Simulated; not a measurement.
# Y2Te: a trial structure relaxed, part 2 of 3

Where does Y2Te go from the start given, fluorite type (Fm-3m, No. 225)?

DFT PBE, scalar-relativistic, plane waves, PAW.

## (4) Full relaxation (candidate A)

The input, input.yaml:

```yaml
crystal:
  lattice:
    - [0.0, 3.5890438993, 3.5890438993]
    - [3.5890438993, 0.0, 3.5890438993]
    - [3.5890438993, 3.5890438993, 0.0]
  atoms:
    - { symbol: "Y", position: [0.25, 0.25, 0.25] }
    - { symbol: "Y", position: [0.75, 0.75, 0.75] }
    - { symbol: Te, position: [0.0, 0.0, 0.0] }
basis:
  ecutwfc: 420
kpoints:
  mp_grid: { grid: [12, 12, 12] }
hamiltonian:
  xc: pbe
scf:
  occupations: { method: gaussian, width: 0.1 }
output:
  forces: true
  stress: true
  eigenvalues: true
relax:
  adjacent_minimum: "off"
  f_tol: 0.01
  max_steps: 80
  cell: { stress_tol: 0.05 }
```

Run with:

```bash
$ dft run input.yaml --threads 1 --pin off --max-ram 2560MiB --backend cpu --events-out ev --progress --plain --runs-dir out
```

The program printed:

```text
Warning: RAYON_NUM_THREADS=1 ignored (pool sized by the plan → 1); use --threads N
Engine: dft, x86_64-unknown-linux-gnu
Pseudopotentials: kind: paw
Pseudopotential: Y, paw, valence charge 11, recommended cutoff 420 eV (normal), Y.paw
Pseudopotential: Te, paw, valence charge 16, recommended cutoff 420 eV (normal), Te.paw
Functional definition: PBE
  parameter kappa = 0.804
  parameter beta = 0.06672455060314922
  exchange = pbe_x(kappa = kappa, mu = beta*pi^2/3)
  correlation = pbe_c(beta = beta)
Crystal: 3 atoms, lattice volume = 92.463 Å³
Basis set: ecut = 420 eV, 1807 PW (Γ), exchange–correlation on 72×72×72 points (8 copies of the dense FFT grid, shifted against one another)
Bands: 23, of which v1, the nominal top of the filled ones, is band 19 counted from 1 (18 counted from 0)
Symmetry: 48 space group operations
Space group: Fm-3m (ITA 225), of the structure as read, at distance tolerance 4.5e-5 Å
k-points: 72 of 1728
Non-local potential: Y, projectors of the file, l = 0: 3, l = 1: 2, l = 2: 2, l = 3: 1
Non-local potential: Te, projectors of the file, l = 0: 2, l = 1: 2, l = 2: 2, l = 3: 2
PAW form: soft (Blöchl's): semilocal exchange-correlation on the pseudo side does not see the compensation charge
PAW one-centre angular grid: Y, 590 points (default); XC on 64 Gauss nodes
PAW one-centre angular grid: Te, 590 points (default); XC on 64 Gauss nodes
Initial density: superposition of atomic densities (neutral atoms: chi_scale 0, normalization atom), corrected by the library's trained network
Initial wavefunctions: pseudopotential atomic-orbital guess
Functional: x = pbe(κ = 0.804, μ = 0.2195149727645171), c = pbe(β = 0.06672455060314922)
SCF iter   1: F=—  HF=-14678.902265 eV  |F-HF|=—  |Δ(HF+E_count)|=         —  Δρ=3.76e-3  dr2=1.51e-2  ethr=1.77e-3  ⟨swp⟩=5.9  Hψ=7382  notcnv=0
preconditioner: auto → Kerker (q_TF=auto, 2.352 Å⁻¹)  [metal: Δε(μ)=0.001 eV  Ē_g=5.677 eV  σ=0.100 eV  W_gap=0.01  n_scr=14 (ndim 8)  ℏωp=13.4 eV  f_vac=0.000  D(μ)=5.09/eV (n_scr^D=58)]
SCF iter   2: F=—  HF=-14678.898924 eV  |F-HF|=—  |Δ(HF+E_count)|=   3.34e-3  Δρ=2.14e-3  dr2=5.78e-3  ethr=3.98e-5  ⟨swp⟩=2.1  Hψ=2748  notcnv=0
SCF iter   3: F=—  HF=-14678.897833 eV  |F-HF|=—  |Δ(HF+E_count)|=   1.09e-3  Δρ=4.14e-4  dr2=3.39e-4  ethr=1.52e-5  ⟨swp⟩=2.0  Hψ=2077  notcnv=0
SCF iter   4: F=—  HF=-14678.897759 eV  |F-HF|=—  |Δ(HF+E_count)|=   7.45e-5  Δρ=1.94e-4  dr2=7.54e-5  ethr=8.93e-7  ⟨swp⟩=2.0  Hψ=2800  notcnv=0
SCF iter   5: F=—  HF=-14678.897735 eV  |F-HF|=—  |Δ(HF+E_count)|=   2.37e-5  Δρ=1.03e-4  dr2=1.13e-5  ethr=1.98e-7  ⟨swp⟩=3.0  Hψ=2965  notcnv=0
SCF iter   6: F=—  HF=-14678.897733 eV  |F-HF|=—  |Δ(HF+E_count)|=   2.11e-6  Δρ=2.46e-5  dr2=5.62e-7  ethr=2.96e-8  ⟨swp⟩=2.0  Hψ=2873  notcnv=0
SCF iter   7: F=-14678.897733 eV  HF=-14678.897733 eV  |F-HF|=1.50e-8  |Δ(HF+E_count)|=   1.66e-7  Δρ=6.00e-6  dr2=3.07e-8  ethr=2.63e-10  ⟨swp⟩=7.0  Hψ=7353  notcnv=0
SCF 1 converged in 7 iterations: F = -14678.897733 eV  dr2 = 3.07e-8
relax step   1: F+E_penalty+E_count = -14678.89773330 eV  Δ(F+E_penalty+E_count) = +0.000e0 eV  max|allowed force component| = 1.079e-17 eV/Å  Δτ_max = 0.0000 Å  P = -0.413 GPa  Ω = 92.463 Å³  (7 SCF iters, dr2 threshold 1.00e-7 eV, accepted)
Crystal: 3 atoms, lattice volume = 91.402 Å³
Initial density: handed on by an earlier stage of this run
Initial wavefunctions: those handed on with the density
iter 1 solved again at ethr=1.59e-6 eV; its pass at ethr=3.10e-3 eV (dr2=6.03e-4 eV) is discarded
SCF iter   1: F=—  HF=-14678.898805 eV  |F-HF|=—  |Δ(HF+E_count)|=         —  Δρ=6.03e-4  dr2=7.70e-4  ethr=1.59e-6  ⟨swp⟩=2.1  Hψ=9505  notcnv=0
preconditioner: auto → Kerker (q_TF=auto, 2.357 Å⁻¹)  [metal: Δε(μ)=0.025 eV  Ē_g=5.744 eV  σ=0.100 eV  W_gap=0.14  n_scr=14 (ndim 8)  ℏωp=13.5 eV  f_vac=0.000  D(μ)=5.03/eV (n_scr^D=58)]
SCF iter   2: F=—  HF=-14678.898641 eV  |F-HF|=—  |Δ(HF+E_count)|=   1.64e-4  Δρ=3.47e-4  dr2=2.51e-4  ethr=1.59e-6  ⟨swp⟩=2.0  Hψ=1884  notcnv=0
SCF iter   3: F=—  HF=-14678.898570 eV  |F-HF|=—  |Δ(HF+E_count)|=   7.15e-5  Δρ=7.43e-5  dr2=1.05e-5  ethr=6.60e-7  ⟨swp⟩=2.0  Hψ=2082  notcnv=0
SCF iter   4: F=—  HF=-14678.898568 eV  |F-HF|=—  |Δ(HF+E_count)|=   1.83e-6  Δρ=3.09e-5  dr2=2.68e-6  ethr=2.76e-8  ⟨swp⟩=2.0  Hψ=1980  notcnv=0
SCF iter   5: F=-14678.898567 eV  HF=-14678.898567 eV  |F-HF|=4.06e-8  |Δ(HF+E_count)|=   6.30e-7  Δρ=8.81e-6  dr2=1.52e-7  ethr=7.89e-10  ⟨swp⟩=4.3  Hψ=7205  notcnv=0
the search or the solves at the SCF's close seem to have found levels that the self-consistency loop had missed (the run counts 1). By its estimate they hold under 1e-12 electrons; where the run keeps them, the occupations were computed again with them
SCF 2 converged in 5 iterations: F = -14678.898567 eV  dr2 = 1.52e-7
relax step   2: F+E_penalty+E_count = -14678.89856712 eV  Δ(F+E_penalty+E_count) = -8.338e-4 eV  max|allowed force component| = 9.252e-17 eV/Å  Δτ_max = 0.0000 Å  P = +0.189 GPa  Ω = 91.402 Å³  energy of the carried Pulay correction = +7.389e-5 eV  (5 SCF iters, dr2 threshold 3.00e-7 eV, accepted)
Crystal: 3 atoms, lattice volume = 91.733 Å³
iter 1 solved again at ethr=1.63e-7 eV; its pass at ethr=3.10e-3 eV (dr2=6.18e-5 eV) is discarded
SCF iter   1: F=—  HF=-14678.898756 eV  |F-HF|=—  |Δ(HF+E_count)|=         —  Δρ=1.88e-4  dr2=7.58e-5  ethr=1.63e-7  ⟨swp⟩=2.0  Hψ=9401  notcnv=0
preconditioner: auto → Kerker (q_TF=auto, 2.356 Å⁻¹)  [metal: Δε(μ)=0.019 eV  Ē_g=5.740 eV  σ=0.100 eV  W_gap=0.11  n_scr=14 (ndim 8)  ℏωp=13.4 eV  f_vac=0.000  D(μ)=5.06/eV (n_scr^D=58)]
SCF iter   2: F=—  HF=-14678.898744 eV  |F-HF|=—  |Δ(HF+E_count)|=   1.24e-5  Δρ=1.08e-4  dr2=2.46e-5  ethr=1.63e-7  ⟨swp⟩=2.0  Hψ=1872  notcnv=0
SCF iter   3: F=—  HF=-14678.898737 eV  |F-HF|=—  |Δ(HF+E_count)|=   7.18e-6  Δρ=2.19e-5  dr2=8.15e-7  ethr=6.47e-8  ⟨swp⟩=2.0  Hψ=2083  notcnv=0
SCF iter   4: F=—  HF=-14678.898737 eV  |F-HF|=—  |Δ(HF+E_count)|=   1.20e-7  Δρ=8.91e-6  dr2=2.11e-7  ethr=2.35e-10  ⟨swp⟩=6.8  Hψ=7818  notcnv=0
SCF iter   5: F=-14678.898737 eV  HF=-14678.898737 eV  |F-HF|=4.30e-9  |Δ(HF+E_count)|=   4.87e-8  Δρ=2.66e-6  dr2=1.47e-8  ethr=2.35e-10  ⟨swp⟩=4.5  Hψ=5642  notcnv=0
SCF 3 converged in 5 iterations: F = -14678.898737 eV  dr2 = 1.47e-8
relax step   3: F+E_penalty+E_count = -14678.89873658 eV  Δ(F+E_penalty+E_count) = -1.695e-4 eV  max|allowed force component| = 1.033e-16 eV/Å  Δτ_max = 0.0000 Å  P = -0.002 GPa  Ω = 91.733 Å³  energy of the carried Pulay correction = +5.078e-5 eV  (5 SCF iters, dr2 threshold 8.94e-8 eV, accepted)
Initial wavefunctions: pseudopotential atomic-orbital guess (no wavefunctions were taken with the density)
iter 1 solved again at ethr=9.35e-8 eV; its pass at ethr=3.10e-3 eV (dr2=3.55e-5 eV) is discarded
SCF iter   1: F=—  HF=-14678.898679 eV  |F-HF|=—  |Δ(HF+E_count)|=         —  Δρ=5.04e-6  dr2=1.62e-8  ethr=9.35e-8  ⟨swp⟩=4.4  Hψ=13040  notcnv=0
preconditioner: auto → Kerker (q_TF=auto, 2.356 Å⁻¹)  [metal: Δε(μ)=0.017 eV  Ē_g=5.737 eV  σ=0.100 eV  W_gap=0.09  n_scr=14 (ndim 8)  ℏωp=13.4 eV  f_vac=0.000  D(μ)=5.06/eV (n_scr^D=58)]
SCF iter   2: F=—  HF=-14678.898684 eV  |F-HF|=—  |Δ(HF+E_count)|=   4.58e-6  Δρ=2.96e-6  dr2=9.95e-9  ethr=4.27e-11  ⟨swp⟩=2.4  Hψ=3108  notcnv=0
SCF iter   3: F=—  HF=-14678.898684 eV  |F-HF|=—  |Δ(HF+E_count)|=  8.66e-10  Δρ=1.16e-6  dr2=3.20e-9  ethr=2.62e-11  ⟨swp⟩=1.3  Hψ=1684  notcnv=0
SCF iter   4: F=—  HF=-14678.898684 eV  |F-HF|=—  |Δ(HF+E_count)|=  4.46e-10  Δρ=3.72e-7  dr2=1.76e-10  ethr=8.42e-12  ⟨swp⟩=2.0  Hψ=1989  notcnv=0
SCF iter   5: F=-14678.898684 eV  HF=-14678.898684 eV  |F-HF|=1.82e-12  |Δ(HF+E_count)|=  3.64e-12  Δρ=5.73e-8  dr2=3.54e-12  ethr=1.00e-12  ⟨swp⟩=5.9  Hψ=8408  notcnv=0
SCF 4 converged in 5 iterations: F = -14678.898684 eV  dr2 = 3.54e-12
relax step   4: F+E_penalty+E_count = -14678.89868391 eV  Δ(F+E_penalty+E_count) = +5.267e-5 eV  max|allowed force component| = 8.018e-17 eV/Å  Δτ_max = 0.0000 Å  P = -0.002 GPa  Ω = 91.733 Å³  stress off target by 1.93e-3 GPa  SCF on the basis re-selected at this cell (its energy is not comparable with the rows above)  (5 SCF iters)
basis re-selected at this cell: Δ(F+E_penalty+E_count) = +5.267e-5 eV, ΔP = +0.000 GPa vs the last step (what re-selecting the basis moved, of the pressure what is left beyond the Pulay correction that the steps carried, after the strain that the cell walked since its last selection, with what the two solves' SCF thresholds leave and, on support functions, any second-order correction that the steps lacked; it is no measure of the basis error at this ecutwfc). This SCF's stress stands 1.93e-3 GPa from its target on what of the cell is left free (relax.cell.stress_tol is 5.00e-2 GPa) and its largest allowed force component is 8.02e-17 eV/Å (relax.f_tol is 1.00e-2 eV/Å): within both
SCF converged after 5 iterations
Free energy (F): -14678.898684 eV
Harris-Foulkes:  -14678.898684 eV  (|F-HF|=1.82e-12)
Internal energy: -14678.873397 eV  (E = F + TS)
E sigma→0 (E₀):  -14678.886041 eV
Entropy (-TS):   -0.025287 eV (-8.429 meV/atom)
Fermi energy:    10.783853 eV
--- Per-component energies (eV) ---
  E_band       = -472.406866
  E_kinetic    = 796.346639
  E_local      = -2632.917786  (includes V_loc(G=0)·N_el)
  E_nonlocal   = -209.500994
  E_hartree    = 1283.252622
  E_xc         = -472.455941
  E_vxc        = -504.598001  (∫ρ·V_xc dr)
  E_paw        = -10314.378709  (= ΣΔE_a)
  E_vpaw       = -488.241784  (= ΣTr[D̂ρ^β])
  E_aug_tail   = -0.000178  (compensation charges beyond the density's cutoff)
  E_ewald      = -3129.219049
  E_smearing   = -0.025287  (= −TS)
  E_closure    = 0.000000  (closes the sum)
  Σ components = -14678.898684   (vs F -14678.898684, Δ=0.00e0)
--- Forces (eV/Å), atoms counted from 1 ---
  atom   1  Y      0.00000000     0.00000000     0.00000000
  atom   2  Y      0.00000000    -0.00000000    -0.00000000
  atom   3  Te     0.00000000    -0.00000000    -0.00000000
  max |Σ_I F_I| component: 4.16e-17 eV/Å
--- Stress (GPa, compression-positive) ---
       -0.001931      -0.000000      -0.000000
       -0.000000      -0.001931      -0.000000
       -0.000000      -0.000000      -0.001931
  P = ⅓ Tr σ = -0.0019 GPa (-0.019 kbar)
--- Band table (eV; the first three rows and the last of 72) ---
  k-point 0: bands = ["-32.1901", "-32.1201", "-27.2156", "-27.2156", "-27.2156", "-27.1891", "-27.1891", "-12.3307", "-12.3307", "-12.3307", "-12.0941", "-12.0941", "-12.0941", "-1.9825", "6.2044", "6.2044", "6.2044", "9.5829", "9.8500", "9.8500", "13.9310", "13.9310", "13.9310"]
  k-point 1: bands = ["-32.1888", "-32.1213", "-27.2155", "-27.2155", "-27.2154", "-27.1891", "-27.1891", "-12.3288", "-12.3272", "-12.3272", "-12.1008", "-12.0985", "-12.0985", "-1.9591", "6.1309", "6.2267", "6.2267", "9.7915", "9.8904", "9.8904", "13.3554", "13.6526", "13.6526"]
  k-point 2: bands = ["-32.1852", "-32.1248", "-27.2155", "-27.2155", "-27.2151", "-27.1891", "-27.1891", "-12.3229", "-12.3166", "-12.3166", "-12.1196", "-12.1115", "-12.1115", "-1.8948", "5.9698", "6.2888", "6.2888", "10.0120", "10.0120", "10.3248", "12.7058", "13.2369", "13.2369"]
  k-point 71: bands = ["-32.1547", "-32.1547", "-27.2151", "-27.2142", "-27.2142", "-27.1892", "-27.1891", "-12.4400", "-12.4068", "-12.2249", "-12.2249", "-12.0441", "-12.0431", "-1.5304", "5.9597", "5.9597", "6.8342", "9.5128", "10.6975", "10.6975", "12.1630", "12.2199", "12.2199"]
--- Relaxed structure (3 steps of the walk, 3 accepted, 1 SCFs on fresh bases) ---
  F+E_penalty+E_count = -14678.89868391 eV   max|allowed force component| = 8.018e-17 eV/Å   (the final SCF, on the basis selected at the relaxed cell)
  cell:  # Å, volume = 91.7326 Å³
    - [9.872283313735202e-35, 3.579572597532896, 3.579572597532896]
    - [3.579572597532896, 1.751534136307859e-35, 3.579572597532896]
    - [3.579572597532896, 3.579572597532896, -1.5763807226770731e-34]
  atoms:
    - { symbol: Y, position: [0.25, 0.25, 0.25] }
    - { symbol: Y, position: [0.7500000000000001, 0.7500000000000001, 0.7500000000000001] }
    - { symbol: Te, position: [-7.296920847794872e-35, 7.371450521312087e-35, 5.522182997166181e-35] }
```

It took 17 s on 1 thread of Intel Xeon 6975P-C (Granite Rapids), shared host; peak memory 0.51 GiB.

Relaxation path:

| step | energy from step 1 (eV/cell) | largest force component (eV/Å) | pressure (GPa) | volume (Å³) |
| --- | --- | --- | --- | --- |
| 1 | 0.0000 | 0.0000 | -0.41 | 92.46 |
| 2 | -0.0008 | 0.0000 | 0.19 | 91.40 |
| 3 | -0.0010 | 0.0000 | 0.00 | 91.73 |
| 4 | -0.0010 | 0.0000 | 0.00 | 91.73 |

Step 1 is the start. Step 4 repeats the geometry before it on a plane-wave basis chosen anew for that cell, so its energy need not be comparable with the rows above.

Lengths and angles in the start's conventional setting:

|  | before | after | change |
| --- | --- | --- | --- |
| a (Å) | 7.178 | 7.159 | -0.3 % |
| b (Å) | 7.178 | 7.159 | -0.3 % |
| c (Å) | 7.178 | 7.159 | -0.3 % |
| volume (Å³/atom) | 30.82 | 30.58 | -0.8 % |
| shortest distance (Å) | 3.108 | 3.100 | -0.3 % |
| space group (0.01 Å) | Fm-3m | Fm-3m | same |

The run keeps the 48 symmetry operations of the start, so it could not have lowered the symmetry.

## (5) Changed: xc lda, hubbard.sites [{species: Y, l: d, u_eff: 1.0}], hubbard.double_counting fll, ecutwfc left out

The input, input.yaml:

```yaml
crystal:
  lattice:
    - [0.0, 3.5795725975, 3.5795725975]
    - [3.5795725975, 0.0, 3.5795725975]
    - [3.5795725975, 3.5795725975, 0.0]
  atoms:
    - { symbol: "Y", position: [0.25, 0.25, 0.25] }
    - { symbol: "Y", position: [0.75, 0.75, 0.75] }
    - { symbol: Te, position: [0.0, 0.0, 0.0] }
kpoints:
  mp_grid: { grid: [12, 12, 12] }
hamiltonian:
  xc: lda
  hubbard: { sites: [{ species: "Y", l: d, u_eff: 1.0 }], double_counting: fll }
scf:
  occupations: { method: gaussian, width: 0.1 }
output:
  forces: true
  eigenvalues: true
  stress: true
```

Run with:

```bash
$ dft run input.yaml --threads 1 --pin off --max-ram 2560MiB --backend cpu --events-out ev --progress --plain --runs-dir out
```

The program printed (excerpt; [...] marks lines left out):

```text
Warning: RAYON_NUM_THREADS=1 ignored (pool sized by the plan → 1); use --threads N
Y: projections on atomic orbitals take those of the free atom [Ar 3d10] 4s2 4p6 4d1 5s2, of charge +0.00 (hamiltonian.pseudopotentials.projection_atoms); the dataset's partial waves leave at most 3.7e-6 of an orbital's norm unspanned inside its sphere
[...]
--- Forces (eV/Å), atoms counted from 1 ---
  atom   1  Y      0.00000000    -0.00000000     0.00000000
  atom   2  Y      0.00000000    -0.00000000     0.00000000
  atom   3  Te    -0.00000000     0.00000000     0.00000000
[...]
--- Stress (GPa, compression-positive) ---
       -2.955674       0.000000      -0.000000
        0.000000      -2.955674       0.000000
       -0.000000      -0.000000      -2.955674
  P = ⅓ Tr σ = -2.9557 GPa (-29.557 kbar)
--- Band table (eV; the first three rows and the last of 72) ---
[... band rows left out ...]
[...]
Occupation matrices written to <dir>
```

Run time: 7 s. Hardware: 1 thread of Intel Xeon 6975P-C (Granite Rapids), shared host; peak memory 0.57 GiB.

```csv
run,ending,energy change,pressure (GPa),gap (eV),force (eV/Å),cycles,time
step 4,converged,-,0.0,0.00,0.00,-,17 s
variant,converged,not comparable,-3.0,0.00,0.00,8,7 s
```

A change of functional puts the total energy on another scale; the pressure goes from 0.0 to -3.0 GPa. The Hubbard U changed too.

## (6) Stability test: the unmoved cell on a coarse mesh (candidate A)

The input, input.yaml:

```yaml
crystal:
  lattice:
    - [-3.5795725975, 0.0, -3.5795725975]
    - [-3.5795725975, -3.5795725975, 0.0]
    - [-7.1591451951, 3.5795725975, 3.5795725975]
  atoms:
    - { symbol: "Y", position: [0.625, 0.625, 0.125] }
    - { symbol: "Y", position: [0.125, 0.125, 0.625] }
    - { symbol: "Y", position: [0.875, 0.875, 0.375] }
    - { symbol: "Y", position: [0.375, 0.375, 0.875] }
    - { symbol: Te, position: [0.5, 0.5, 0.5] }
    - { symbol: Te, position: [1.0, 1.0, 1.0] }
basis:
  ecutwfc: 420
kpoints:
  mp_grid: { grid: [6, 6, 6] }
hamiltonian:
  xc: pbe
scf:
  occupations: { method: gaussian, width: 0.1 }
output:
  forces: true
  stress: true
  eigenvalues: true
```

Run with:

```bash
$ dft run input.yaml --threads 1 --pin off --max-ram 2560MiB --backend cpu --events-out ev --progress --plain --runs-dir out
```

The program printed (excerpt; [...] marks lines left out):

```text
[...]
SCF converged after 7 iterations
Free energy (F): -29357.801823 eV
[...]
E sigma→0 (E₀):  -29357.778217 eV
Entropy (-TS):   -0.047213 eV (-7.869 meV/atom)
Fermi energy:    10.798975 eV
[...]
--- Forces (eV/Å), atoms counted from 1 ---
  atom   1  Y      0.00624557    -0.00624557    -0.00624557
  atom   2  Y      0.00624557    -0.00624557    -0.00624557
  atom   3  Y     -0.00624557     0.00624557     0.00624557
  atom   4  Y     -0.00624557     0.00624557     0.00624557
  atom   5  Te     0.00000000    -0.00000000    -0.00000000
  atom   6  Te     0.00000000    -0.00000000    -0.00000000
[...]
--- Stress (GPa, compression-positive) ---
        0.047213      -0.000739      -0.000739
       -0.000739       0.047213       0.000739
       -0.000739       0.000739       0.047213
  P = ⅓ Tr σ = 0.0472 GPa (0.472 kbar)
--- Band table (eV; the first three rows and the last of 32) ---
[...]
```

Run time: 7.4 s. Hardware: 1 thread of Intel Xeon 6975P-C (Granite Rapids), shared host; peak memory 0.57 GiB.

The cell is 2 times the relaxed one, so that distortions of longer period can show.

(Part 2 of 3 ends here.)
